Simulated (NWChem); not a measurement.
**C9H12F3Os− (SMILES C=[CH][Os-]([CH]=C)([CH]=C)([CH]=C)[C](F)(F)F): TPSS0/6-31G(d,p)/LANL2DZ (core potential, Cartesian functions)**

What is the vertical electron affinity of C9H12F3Os− at TPSS0/6-31G**/LANL2DZ (core potential, Cartesian functions)? 

The results are computed with NWChem 7.3.0.

1 further run of the same task is left out (set aside as unsound or not needed).

## (1) The structure to begin with

C9H12F3Os− has 25 atoms, charge -1, and is taken as a singlet. SMILES: `C=[CH][Os-]([CH]=C)([CH]=C)([CH]=C)[C](F)(F)F`. The shape comes from GFN2-xTB, which is rough for such elements, and wasn't checked as a minimum. This is one conformer, not always the lowest.

Some bond lengths: Os1–C2 2.092 Å, C2–C3 1.329 Å, Os1–C7 2.099 Å, C7–F8 1.392 Å, C7–F9 1.391 Å, C7–F10 1.390 Å, Os1–C11 2.001 Å, C11–C12 1.323 Å, Os1–C16 2.001 Å, C16–C17 1.323 Å, Os1–C21 2.006 Å, C21–C22 1.324 Å, C2–H4 1.101 Å, C3–H5 1.082 Å, C3–H6 1.089 Å, C11–H13 1.106 Å. Some angles: Os1–C2–C3 129.2°, C2–Os1–C7 178.9°, C2–Os1–C11 85.6°, C2–Os1–C16 81.7°, C2–Os1–C21 87.1°, C7–Os1–C11 95.4°, C7–Os1–C16 97.4°, C7–Os1–C21 92.7°, C11–Os1–C16 120.5°, C11–Os1–C21 117.6°.

## (2) Energy and gradient at TPSS0/6-31G(d,p)/LANL2DZ (core potential, Cartesian functions)

c9h12f3os.nw reads:

```
start c9h12f3os
memory total 2900 mb
charge -1

geometry units angstroms noautoz
  Os   -0.254260   -0.040980    0.225700
  C     0.798240    0.064830   -1.579390
  C     2.090560    0.296090   -1.786130
  H     0.235190   -0.103640   -2.509940
  H     2.789430    0.471920   -0.979500
  H     2.543090    0.322540   -2.776820
  C    -1.317710   -0.184660    2.030120
  F    -0.508120   -0.262040    3.159510
  F    -2.110960   -1.320680    2.155220
  F    -2.201010    0.833970    2.366530
  C     0.718330    1.639000    0.713050
  C     0.437090    2.906550    0.458640
  H     1.545120    1.400480    1.407310
  H    -0.347440    3.187940   -0.231180
  H     0.974410    3.736040    0.906220
  C     0.666600   -1.814590    0.325430
  C     1.849670   -2.120340    0.833450
  H    -0.028060   -2.627510    0.045590
  H     2.572170   -1.357010    1.090700
  H     2.178100   -3.139950    1.006040
  C    -1.931440    0.139250   -0.859960
  C    -2.584850   -0.782940   -1.550040
  H    -2.381260    1.141660   -0.743830
  H    -2.176470   -1.773760   -1.704690
  H    -3.556430   -0.612160   -2.002060
end

basis cartesian
  * library 6-31G** except Os
  Os library "lanl2dz ecp"
end

ecp
  Os library "lanl2dz ecp"
end

dft
  xc xtpss03 0.75 ctpss03 1.0 hfexch 0.25
  grid coarse
  maxiter 150
  mulliken
end

task dft gradient
```

The run is started by

```
$ nwchem c9h12f3os.nw > c9h12f3os.out
```

Log:

```text
[...]
 **** WARNING Zero Coefficient **** on atom "              Os"
 angular momentum value: 0  standard basis set name: "lanl2dz ecp"
 input line that generated warning:
  1130:       0.2437000              0.0000000              1.2654553
[...]
          Wavefunction type:  closed shell.
          No. of atoms     :    25
          No. of electrons :   110
[...]
          Charge           :    -1
          Spin multiplicity:     1
[...]
          AO basis - number of functions:   264
[...]
              XC Information
              --------------
                     Hartree-Fock (Exact) Exchange  0.250
                  TPSS metaGGA Exchange Functional  0.750
             TPSS03 metaGGA Correlation Functional  1.000
[...]
 d= 0,ls=0.0,diis     1   -740.2502162895 -1.70D+03  1.43D-02  2.17D+00    39.9
[...]
 d= 0,ls=0.0,diis    11   -740.5288629334 -2.35D-07  7.64D-06  2.01D-07   328.7
         Total DFT energy =     -740.528862933413
      One electron energy =    -2981.517387692467
           Coulomb energy =     1371.032627205525
    Exchange-Corr. energy =      -94.178691200575
 Nuclear repulsion energy =      964.134588754104
[...]
      Total Density - Mulliken Population Analysis
     ---------------------------------------------
    Atom       Charge   Shell Charges
 -----------   ------   -------------------------------------------------------
    1 Os  16    15.22   2.13  0.18  0.02  6.02  0.10  0.19  5.09  1.50
    2 C    6     6.21   2.00  0.68  1.93  0.63  0.96  0.01
    3 C    6     6.31   1.99  0.68  2.03  0.56  1.04  0.01
    4 H    1     0.95   0.54  0.40  0.01
    5 H    1     0.94   0.54  0.38  0.01
    6 H    1     0.95   0.54  0.40  0.01
    7 C    6     5.38   2.00  0.71  1.66  0.46  0.44  0.11
    8 F    9     9.35   1.99  0.96  3.30  0.95  2.08  0.07
    9 F    9     9.35   1.99  0.96  3.30  0.95  2.07  0.07
   10 F    9     9.35   1.99  0.96  3.30  0.95  2.08  0.07
[...]
  wavefunction    = closed shell
                         DFT ENERGY GRADIENTS
    atom               coordinates                        gradient
                 x          y          z           x          y          z
   1 Os     -0.136085   0.364178  -0.042412    0.008928  -0.002764  -0.001703
   2 C      -0.746723   4.262763  -0.286914    0.013223  -0.000917   0.003130
   3 C       0.788384   6.152091   0.330747   -0.005579  -0.013795  -0.002595
   4 H      -2.569623   4.908710  -1.052113   -0.000372   0.001791   0.000099
   5 H       2.661029   5.850267   1.092456   -0.004593   0.001694  -0.002140
   6 H       0.285076   8.136457   0.112462    0.000786  -0.001148   0.000665
   7 C       0.472747  -3.552343   0.129798   -0.005849   0.018207  -0.000128
   8 F       2.977156  -4.227146   0.565148    0.000472  -0.001498  -0.000351
   9 F      -0.084042  -4.859968  -2.081915    0.000777  -0.002485  -0.000536
  10 F      -0.809615  -4.948308   1.947090    0.000348  -0.004321   0.001077
  11 C       1.175719   1.082193   3.431563   -0.011673   0.006046   0.021616
[...]
```

It took 6.8 min on 1 thread of Intel Xeon Platinum 8259CL at 2.50GHz (Skylake/Cascade Lake), shared host; peak memory 0.15 GiB.

## (3) Doublet [C9H12F3Os]2−, same level

sp.nw reads:

```
start sp
title "C9H12F3Os"
memory 2900 mb
charge -2
geometry noautosym nocenter noautoz
  Os      -0.254260      -0.040980       0.225700
  C        0.798240       0.064830      -1.579390
  C        2.090560       0.296090      -1.786130
  H        0.235190      -0.103640      -2.509940
  H        2.789430       0.471920      -0.979500
  H        2.543090       0.322540      -2.776820
  C       -1.317710      -0.184660       2.030120
  F       -0.508120      -0.262040       3.159510
  F       -2.110960      -1.320680       2.155220
  F       -2.201010       0.833970       2.366530
  C        0.718330       1.639000       0.713050
  C        0.437090       2.906550       0.458640
  H        1.545120       1.400480       1.407310
  H       -0.347440       3.187940      -0.231180
  H        0.974410       3.736040       0.906220
  C        0.666600      -1.814590       0.325430
  C        1.849670      -2.120340       0.833450
  H       -0.028060      -2.627510       0.045590
  H        2.572170      -1.357010       1.090700
  H        2.178100      -3.139950       1.006040
  C       -1.931440       0.139250      -0.859960
  C       -2.584850      -0.782940      -1.550040
  H       -2.381260       1.141660      -0.743830
  H       -2.176470      -1.773760      -1.704690
  H       -3.556430      -0.612160      -2.002060
end
basis
  Os library "lanl2dz ecp"
  C library 6-31G**
  H library 6-31G**
  F library 6-31G**
end
ecp
  Os library "lanl2dz ecp"
end
dft
  xc xtpss03 0.75 ctpss03 1.0 hfexch 0.25
  mult 2
  grid coarse
  iterations 150
  mulliken
end
task dft gradient
```

The run is started by

```
$ nwchem sp.nw > sp.out
```

Log:

```text
[...]
 **** WARNING Zero Coefficient **** on atom "              Os"
 angular momentum value: 0  standard basis set name: "lanl2dz ecp"
 input line that generated warning:
  1130:       0.2437000              0.0000000              1.2654553
[...]
          Wavefunction type:  spin polarized.
          No. of atoms     :    25
          No. of electrons :   111
[...]
          Charge           :    -2
          Spin multiplicity:     2
[...]
          AO basis - number of functions:   264
[...]
              XC Information
              --------------
                     Hartree-Fock (Exact) Exchange  0.250
                  TPSS metaGGA Exchange Functional  0.750
             TPSS03 metaGGA Correlation Functional  1.000
[...]
 d= 0,ls=0.0,diis     1   -739.9260751175 -1.70D+03  1.58D-02  9.07D-01    42.8
[...]
 d= 0,ls=0.0,diis    21   -740.3993849889 -3.58D-08  5.88D-06  7.59D-10   728.6
[...]
         Total DFT energy =     -740.399384988898
      One electron energy =    -2998.974309984550
           Coulomb energy =     1388.941058499087
    Exchange-Corr. energy =      -94.500722257540
 Nuclear repulsion energy =      964.134588754104
[...]
      Total Density - Mulliken Population Analysis
     ---------------------------------------------
    Atom       Charge   Shell Charges
 -----------   ------   -------------------------------------------------------
    1 Os  16    15.44   2.13  0.16  0.03  6.02  0.16  0.27  5.05  1.63
    2 C    6     6.17   2.00  0.69  1.91  0.64  0.92  0.01
    3 C    6     6.33   1.99  0.68  2.03  0.54  1.08  0.01
    4 H    1     0.99   0.54  0.44  0.01
    5 H    1     0.96   0.54  0.41  0.01
    6 H    1     1.02   0.54  0.46  0.01
    7 C    6     5.39   2.00  0.72  1.65  0.47  0.46  0.10
    8 F    9     9.37   1.99  0.96  3.30  0.95  2.10  0.07
    9 F    9     9.37   1.99  0.96  3.30  0.95  2.09  0.07
   10 F    9     9.37   1.99  0.96  3.30  0.95  2.10  0.07
[...]
      <S2> =      0.7555 (Exact =     0.7500)
[...]
  wavefunction    = open shell
                         DFT ENERGY GRADIENTS
    atom               coordinates                        gradient
                 x          y          z           x          y          z
   1 Os     -0.480482  -0.077441   0.426511   -0.014400   0.001045   0.017326
   2 C       1.508455   0.122511  -2.984614    0.014746  -0.000428   0.000643
   3 C       3.950586   0.559529  -3.375296   -0.017977  -0.003190   0.010070
   4 H       0.444445  -0.195851  -4.743099    0.001666   0.000850   0.001428
   5 H       5.271258   0.891799  -1.850987   -0.003200  -0.001266  -0.005011
   6 H       4.805743   0.609512  -5.247429   -0.002943   0.000440   0.005148
   7 C      -2.490111  -0.348957   3.836371   -0.007077   0.000347   0.011270
   8 F      -0.960208  -0.495184   5.970608   -0.000909   0.000088  -0.011266
   9 F      -3.989136  -2.495723   4.072775    0.007583   0.004557  -0.006360
  10 F      -4.159306   1.575975   4.472093    0.005633  -0.002285  -0.005141
  11 C       1.357447   3.097261   1.347469    0.025859   0.008497  -0.002984
[...]
```

It took 14 min on 1 thread of Intel Xeon Platinum 8259CL at 2.50GHz (Skylake/Cascade Lake), shared host; peak memory 0.17 GiB.

## (4) Results

Level: TPSS0/6-31G**/LANL2DZ (core potential, Cartesian functions).

| quantity | value |
| --- | --- |
| singlet C9H12F3Os−: total energy | -740.52886 Eh |
| singlet C9H12F3Os−: HOMO energy | -1.72 eV |
| singlet C9H12F3Os−: LUMO energy | 2.22 eV |
| singlet C9H12F3Os−: HOMO–LUMO gap (to an unbound level, set by the basis) | 3.94 eV |
| singlet C9H12F3Os−: largest force on an atom | 1.301 eV/Å |
| doublet [C9H12F3Os]2−: total energy | -740.39938 Eh |
| doublet [C9H12F3Os]2−: HOMO energy (highest over α and β) | 4.87 eV |
| doublet [C9H12F3Os]2−: LUMO energy (lowest over α and β) | 7.16 eV |
| doublet [C9H12F3Os]2−: ⟨S²⟩ | 0.755 |
| doublet [C9H12F3Os]2−: largest force on an atom | 2.405 eV/Å |
| vertical electron affinity (to the doublet dianion) | -3.523 eV |

The dianion lies 3.52 eV (81 kcal/mol) above the anion: the electron isn't bound at this level, and such a value depends on the basis. Without diffuse functions anions come out too high. The largest force (singlet C9H12F3Os−) is 1.30 eV/Å: the shape isn't a stationary point for this species at this level. The HOMO (doublet [C9H12F3Os]2−) lies at positive energy, 4.87 eV; only total energies tell whether the electron is bound.
